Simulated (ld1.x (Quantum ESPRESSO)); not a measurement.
# A PAW potential for Ta, from input to tests

Aim: build the potential from the settings below, then test how well it stands in for the atom: other configurations, scattering, ghost states and the plane-wave cutoff that it needs.

Program: ld1.x (Quantum ESPRESSO) 7.5. Reference atom: LDA (PW92), scalar-relativistic, spherical and spin-unpolarised. All values are calculated.

### 1 Starting point

The settings as typed:

| Quantity | Value |
| --- | --- |
| element | tantalum (Ta, Z = 73) |
| type | PAW |
| frozen core | [Kr] 4d10 |
| valence charge | 27 |
| reference configuration | 4f14 5s2 5p6 5d3 6s2 6p0 |
| partial waves | 5s (bound): rcut 1.40, rcutus 1.55 bohr; 6s (bound): rcut 1.40, rcutus 1.55 bohr; 5p (bound): rcut 1.70, rcutus 1.90 bohr; 6p (bound, empty): rcut 1.70, rcutus 1.90 bohr; 5d (bound): rcut 2.10, rcutus 2.75 bohr; 5d channel at 0.15 Ry: rcut 2.10, rcutus 2.75 bohr; 4f (bound): rcut 1.00, rcutus 1.10 bohr; 4f channel at -1.5 Ry: rcut 1.00, rcutus 1.10 bohr |
| local potential | all-electron potential smoothed inside 1.55 bohr (lloc = -1) |
| core correction | a·sin(br)/r model core inside 0.70 bohr |
| augmentation charge | BESSEL, radius 0.85 bohr |

The outer shells as boxes (Hund's rule for the drawing; the calculation is spin-unpolarised):

```
[Kr] core
4d [↑↓][↑↓][↑↓][↑↓][↑↓]
4f [↑↓][↑↓][↑↓][↑↓][↑↓][↑↓][↑↓]
5s [↑↓]
5p [↑↓][↑↓][↑↓]
5d [↑ ][↑ ][↑ ][  ][  ]
6s [↑↓]
6p [  ][  ][  ]
```

### 2 The generation run

Contents of Ta.in:

```
 &input
   title='Ta', zed=73., rel=1, dft='PW', iswitch=3,
   config='[Xe] 4f14 5d3 6s2 6p0',
   nld=4, rlderiv=3.00, eminld=-7.0, emaxld=5.0, deld=0.02
 /
 &inputp
   pseudotype=3, lpaw=.true., tm=.true., lloc=-1, rcloc=1.55,
   nlcc=.true., rcore=0.70,
   which_augfun='BESSEL', rmatch_augfun=0.85,
   file_pseudopw='Ta.UPF', file_wfcaegen='ae.wfc', file_wfcncgen='nc.wfc', file_beta='beta', file_chi='chi', file_wfcusgen='us.wfc'
 /
8
5S  1  0   2.00   0.00  1.40  1.55  0.0
6S  2  0   2.00   0.00  1.40  1.55  0.0
5P  2  1   6.00   0.00  1.70  1.90  0.0
6P  3  1   0.00   0.00  1.70  1.90  0.0
5D  3  2   3.00   0.00  2.10  2.75  0.0
5D  3  2   0.00   0.15  2.10  2.75  0.0
4F  4  3  14.00   0.00  1.00  1.10  0.0
4F  4  3   0.00  -1.50  1.00  1.10  0.0
 &test
   configts(1)='4f14 5s2 5p6 5d3 6s2 6p0'
 /
```

Started as:

```
ld1.x < Ta.in > Ta.out
```

The output, Ta.out (without the banner and most projector matrices):

```text
     Program LD1 v.7.5
     --------------------------- All-electron run ----------------------------

     Ta
     scalar relativistic calculation

     atomic number is 73.00
     dft =PW   lsd =0 sic =0 latt =0  beta=0.20 tr2=1.0E-14
     Exchange-correlation= PW
                           (   1   4   0   0   0   0   0)
     mesh =1273 r(mesh) = 100.43799 a.u. xmin = -7.00 dx = 0.01250
     1 Ry =  13.60569312 eV, c = 137.03599908

     n l     nl                  e(Ry)          e(Ha)          e(eV)
     1 0     1S 1( 2.00)     -4947.5398     -2473.7699    -67314.7087
     2 0     2S 1( 2.00)      -850.1241      -425.0620    -11566.5271
     2 1     2P 1( 6.00)      -745.2653      -372.6327    -10139.8511
     3 0     3S 1( 2.00)      -194.7097       -97.3548     -2649.1598
     3 1     3P 1( 6.00)      -163.5274       -81.7637     -2224.9032
     4 0     4S 1( 2.00)       -39.6482       -19.8241      -539.4406
     4 1     4P 1( 6.00)       -29.4148       -14.7074      -400.2083
     3 2     3D 1(10.00)      -127.0837       -63.5419     -1729.0623
     5 0     5S 1( 2.00)        -5.3797        -2.6898       -73.1939
     5 1     5P 1( 6.00)        -2.9078        -1.4539       -39.5624
     4 2     4D 1(10.00)       -16.3167        -8.1584      -222.0007
     4 3     4F 1(14.00)        -1.8323        -0.9161       -24.9291
     5 2     5D 1( 3.00)        -0.2780        -0.1390        -3.7826
     6 0     6S 1( 2.00)        -0.4125        -0.2063        -5.6128
     6 1     6P 1( 0.00)        -0.1086        -0.0543        -1.4776

     final scf error:  5.7E-15 reached in  28 iterations

     Etot =  -31190.686556 Ry,  -15595.343278 Ha, -424370.909575 eV

     Ekin =   34267.194789 Ry,   17133.597395 Ha,  466228.936487 eV
     Encl =  -77054.235845 Ry,  -38527.117922 Ha,-1048376.286730 eV
     Eh   =   12208.120285 Ry,    6104.060143 Ha,  166099.938211 eV
     Exc  =    -611.765786 Ry,    -305.882893 Ha,   -8323.497542 eV

     normalization and overlap integrals

     s(1S/1S) =  1.000000  <r> =   0.0187  <r2> =    0.0005  r(max) =   0.0116
     s(2S/2S) =  1.000000  <r> =   0.0790  <r2> =    0.0074  r(max) =   0.0670
     s(2P/2P) =  1.000000  <r> =   0.0706  <r2> =    0.0061  r(max) =   0.0549
     s(3S/3S) =  1.000000  <r> =   0.2050  <r2> =    0.0480  r(max) =   0.1891
     s(3P/3P) =  1.000000  <r> =   0.2050  <r2> =    0.0487  r(max) =   0.1868
     s(4S/4S) =  1.000000  <r> =   0.4590  <r2> =    0.2379  r(max) =   0.4315
     s(4P/4P) =  1.000000  <r> =   0.4880  <r2> =    0.2710  r(max) =   0.4480
     s(3D/3D) =  1.000000  <r> =   0.1857  <r2> =    0.0404  r(max) =   0.1510
     s(5S/5S) =  1.000000  <r> =   1.0994  <r2> =    1.3599  r(max) =   0.9847
     s(5P/5P) =  1.000000  <r> =   1.2942  <r2> =    1.9043  r(max) =   1.1298
     s(4D/4D) =  1.000000  <r> =   0.5233  <r2> =    0.3177  r(max) =   0.4593
     s(4F/4F) =  1.000000  <r> =   0.6394  <r2> =    0.5211  r(max) =   0.4424
     s(5D/5D) =  1.000000  <r> =   2.2470  <r2> =    6.2421  r(max) =   1.5833
     s(6S/6S) =  1.000000  <r> =   3.2789  <r2> =   12.2730  r(max) =   2.7443
     s(6P/6P) =  1.000000  <r> =   4.8466  <r2> =   27.4024  r(max) =   3.8944

     ------------------------ End of All-electron run ------------------------

     --------------------- Generating PAW atomic setup --------------------

      Generating local potential from pseudized AE potential:
      Matching radius rcloc =   1.5500

      Local pseudo, rcloc= 1.544 Estimated cut-off energy=    10.49 Ry

      Computing core charge for nlcc:

       r > 0.70 : true rho core
       r < 0.70 : rho core = a sin(br)/r    a=  53.20  b=   3.79

      Integrated core pseudo-charge :  12.93
      Wfc-us  5S rcutus= 1.544  Estimated cut-off energy=    22.31 Ry
      Wfc-us  6S rcutus= 1.544  Estimated cut-off energy=    42.48 Ry
      Wfc-us  5P rcutus= 1.886  Estimated cut-off energy=    23.67 Ry
      Wfc-us  6P rcutus= 1.886  Estimated cut-off energy=    42.47 Ry
      Wfc-us  5D rcutus= 2.744  Estimated cut-off energy=    15.41 Ry
      Wfc-us  5D rcutus= 2.744  Estimated cut-off energy=    19.23 Ry
      Wfc-us  4F rcutus= 1.088  Estimated cut-off energy=   135.45 Ry
      Wfc-us  4F rcutus= 1.088  Estimated cut-off energy=   140.08 Ry

     Required augmentation: BESSEL   radius:    0.850000
     Suggested rho cutoff for augmentation: 209.93 Ry

     Estimated PAW energy =-1210.286405 Ryd

     The PAW screened D coefficients
    13.40164     4.38424     0.00000     0.00000     0.00000     0.00000
     0.00000     0.00000
     4.38424     1.44706     0.00000     0.00000     0.00000     0.00000
     0.00000     0.00000
     0.00000     0.00000     1.71574     0.91141     0.00000     0.00000
     0.00000     0.00000
     0.00000     0.00000     0.91141     0.29853     0.00000     0.00000
     0.00000     0.00000
     0.00000     0.00000     0.00000     0.00000    -0.09163    -0.02041
     0.00000     0.00000
     0.00000     0.00000     0.00000     0.00000    -0.02041     0.01305
     0.00000     0.00000
     0.00000     0.00000     0.00000     0.00000     0.00000     0.00000
    -6.41765    -3.31517
     0.00000     0.00000     0.00000     0.00000     0.00000     0.00000
    -3.31517    -1.71168

     The PAW descreened D coefficients (US)
    -7.24752    -2.23466     0.00000     0.00000     0.00000     0.00000
     0.00000     0.00000
    -2.23466    -0.75433     0.00000     0.00000     0.00000     0.00000
     0.00000     0.00000
     0.00000     0.00000     0.36006    -1.88135     0.00000     0.00000
     0.00000     0.00000
     0.00000     0.00000    -1.88135    -1.10221     0.00000     0.00000
     0.00000     0.00000
     0.00000     0.00000     0.00000     0.00000     9.34091     6.19228
     0.00000     0.00000
     0.00000     0.00000     0.00000     0.00000     6.19228     4.10971
     0.00000     0.00000
     0.00000     0.00000     0.00000     0.00000     0.00000     0.00000
     6.38980     3.54963
     0.00000     0.00000     0.00000     0.00000     0.00000     0.00000
     3.54963     1.96975

     ------------------- End of pseudopotential generation -------------------

     [... the all-electron block is printed once more ...]


     Computing logarithmic derivative in   3.01413
     Computing logarithmic derivative in   3.01413
     Computing the partial wave expansion
     R is outside the sphere for l=    0 j= 0.00
     R is outside the sphere for l=    0 j= 0.00
     R is outside the sphere for l=    1 j= 0.00
     R is outside the sphere for l=    1 j= 0.00
     R is outside the sphere for l=    2 j= 0.00
     R is outside the sphere for l=    2 j= 0.00
     R is outside the sphere for l=    3 j= 0.00
     R is outside the sphere for l=    3 j= 0.00

     ---------------------- Testing the pseudopotential ----------------------

     Ta
     scalar relativistic calculation

     atomic number is 73.00   valence charge is 27.00
     dft = SLA  PW   NOGX NOGC   lsd =0 sic =0 latt =0  beta=0.20 tr2=1.0E-14
     mesh =1273 r(mesh) = 100.43799 xmin = -7.00 dx = 0.01250

     n l     nl             e AE (Ry)        e PS (Ry)    De AE-PS (Ry)
     4 3     4F   1(14.00)       -1.83226       -1.83218       -0.00008
     1 0     5S   1( 2.00)       -5.37965       -5.37960       -0.00005
     2 1     5P   1( 6.00)       -2.90778       -2.90774       -0.00004
     3 2     5D   1( 3.00)       -0.27802       -0.27800       -0.00002
     2 0     6S   1( 2.00)       -0.41253       -0.41252       -0.00001
     3 1     6P   1( 0.00)       -0.10860       -0.10860       -0.00000

     eps = 9.2E-15  iter = 11

     Etot =  -31190.686556 Ry,  -15595.343278 Ha, -424370.909575 eV
     Etotps = -1210.286411 Ry,    -605.143205 Ha,  -16466.785497 eV

     Ekin =    1181.085761 Ry,     590.542880 Ha,   16069.490413 eV
     Encl =   -2417.856211 Ry,   -1208.928106 Ha,  -32896.609627 eV
     Ehrt =     638.249982 Ry,     319.124991 Ha,    8683.833389 eV
     Ecxc =    -611.765942 Ry,    -305.882971 Ha,   -8323.499673 eV
     (Ecc =     -36.994346 Ry,     -18.497173 Ha,    -503.333724 eV)

     ---------------------- End of pseudopotential test ----------------------
```

It took 3 s on 1 thread of Neoverse-V1, shared host. This counts the later configuration tests of the new file too.

All-electron and pseudo partial waves u(r) = r·R(r), from the program's wave files:

```
r (bohr)    5d AE   5d PS   4f AE   4f PS
   0.138   0.1848  0.0010  0.3350  0.0052
   0.275  -0.1623  0.0079  1.0052  0.0688
   0.413  -0.2991  0.0258  1.2627  0.2606
   0.550  -0.1616  0.0579  1.2054  0.5388
   0.688   0.0653  0.1058  1.0365  0.7572
   0.825   0.2779  0.1679  0.8536  0.7955
   0.963   0.4462  0.2418  0.6876  0.6860
   1.100   0.5643  0.3215  0.5495  0.5495
   1.238   0.6407  0.4023  0.4366  0.4366
   1.375   0.6837  0.4768  0.3470  0.3470
   1.513   0.7023  0.5405  0.2755  0.2755
   1.650   0.7032  0.5885  0.2195  0.2195
   1.788   0.6917  0.6192  0.1748  0.1748
   1.925   0.6721  0.6319  0.1398  0.1398
   2.062   0.6472  0.6287  0.1121  0.1121
   2.200   0.6188  0.6125  0.0899  0.0899
   2.338   0.5886  0.5876  0.0723  0.0723
   2.475   0.5579  0.5581  0.0583  0.0583
   2.613   0.5270  0.5271  0.0471  0.0471
   2.750   0.4968  0.4968  0.0381  0.0381
   2.888   0.4673  0.4673  0.0309  0.0309
   3.025   0.4390  0.4390  0.0251  0.0251
   3.162   0.4118  0.4118  0.0204  0.0204
   3.300   0.3857  0.3857  0.0166  0.0166
   3.438   0.3609  0.3609  0.0135  0.0135
   3.575   0.3376  0.3376  0.0111  0.0111
```

(Part 1 of 2 ends here.)
